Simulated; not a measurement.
Debugging a ladder of methods at one geometry of CH5NSSi, SMILES SC1N[SiH2]1 (Python API).

`methods.py`
```python
"""One geometry of CH5NSSi, method by method."""

import dft as az


def main() -> None:
    geometry = (
        az.Crystal.molecule()
        .atom("S", [-0.9695, 0.4821, -1.5786])
        .atom("C", [-0.4305, 0.5807, 0.0221])
        .atom("N", [0.9058, 0.1638, 0.1665])
        .atom("Si", [0.0073, -0.9895, 0.9029])
        .atom("H", [-0.5041, 1.6865, -2.0302])
        .atom("H", [-0.7696, 1.413, 0.6479])
        .atom("H", [1.3137, -0.2228, -0.6907])
        .atom("H", [0.279, -2.2231, 0.1488])
    )

    calculation = geometry.calculation().basis(gaussian="def2-SVP")

    methods = ["mp2", "ccsd", "ccsd_t"]
    batch = az.Session.batch([calculation.correlation(m).input() for m in methods])
    reports = sorted(batch.plan().execute().molecular_reports, key=lambda each: each["member"])
    print(f"Hartree-Fock reference {reports[0]['reference_energy_ev'] / 27.211386246:.6f} Ha")
    best = reports[-1]["free_energy_ev"] - reports[-1]["reference_energy_ev"]
    for method, each in zip(methods, reports):
        gained = each["free_energy_ev"] - each["reference_energy_ev"]
        print(f"{method:8s} total {each['free_energy_ev'] / 27.211386246:.6f} Ha  correlation {gained:9.4f} eV  ({100 * gained / best:.1f} % of the last)")


if __name__ == "__main__":
    main()
```

```console
$ python methods.py
Hartree-Fock reference -780.694871 Ha
mp2      total -781.214251 Ha  correlation  -14.1330 eV  (89.3 % of the last)
ccsd     total -781.257083 Ha  correlation  -15.2986 eV  (96.6 % of the last)
ccsd_t   total -781.276731 Ha  correlation  -15.8332 eV  (100.0 % of the last)
```

The script ran to its end, but the result can't be trusted. Why?

The fault: an atom is missing. The change:

`methods.py`:
```python
"""One geometry of CH5NSSi, method by method."""

import dft as az


def main() -> None:
    geometry = (
        az.Crystal.molecule()
        .atom("S", [-0.9695, 0.4821, -1.5786])
        .atom("C", [-0.4305, 0.5807, 0.0221])
        .atom("N", [0.9058, 0.1638, 0.1665])
        .atom("Si", [0.0073, -0.9895, 0.9029])
        .atom("H", [-0.5041, 1.6865, -2.0302])
        .atom("H", [-0.7696, 1.413, 0.6479])
        .atom("H", [1.3137, -0.2228, -0.6907])
        .atom("H", [0.279, -2.2231, 0.1488])
        .atom("H", [0.2564, -0.937, 2.3942])
    )

    calculation = geometry.calculation().basis(gaussian="def2-SVP")

    methods = ["mp2", "ccsd", "ccsd_t"]
    batch = az.Session.batch([calculation.correlation(m).input() for m in methods])
    reports = sorted(batch.plan().execute().molecular_reports, key=lambda each: each["member"])
    print(f"Hartree-Fock reference {reports[0]['reference_energy_ev'] / 27.211386246:.6f} Ha")
    best = reports[-1]["free_energy_ev"] - reports[-1]["reference_energy_ev"]
    for method, each in zip(methods, reports):
        gained = each["free_energy_ev"] - each["reference_energy_ev"]
        print(f"{method:8s} total {each['free_energy_ev'] / 27.211386246:.6f} Ha  correlation {gained:9.4f} eV  ({100 * gained / best:.1f} % of the last)")


if __name__ == "__main__":
    main()
```

With that change:

```console
$ python methods.py
Hartree-Fock reference -781.308552 Ha
mp2      total -781.846212 Ha  correlation  -14.6305 eV  (89.2 % of the last)
ccsd     total -781.892042 Ha  correlation  -15.8776 eV  (96.8 % of the last)
ccsd_t   total -781.911181 Ha  correlation  -16.3984 eV  (100.0 % of the last)
```

Total energies depend on the basis set; only differences at equal settings carry meaning. The geometry is a force-field or estimated start, not a minimum of this method, and the basis set is short of its limit. A lower total doesn't mark the better method: functionals have no common bound, and MP2 and coupled cluster aren't variational. Inner cores stay frozen, so this is valence correlation.

Timing: of two timed runs behind this (inputs of 9 atoms), the shorter needed 8.9 s of wall time and the longer 28 s, on one thread of Arm Neoverse V2. The hosts were shared with other jobs. The program was a development build.
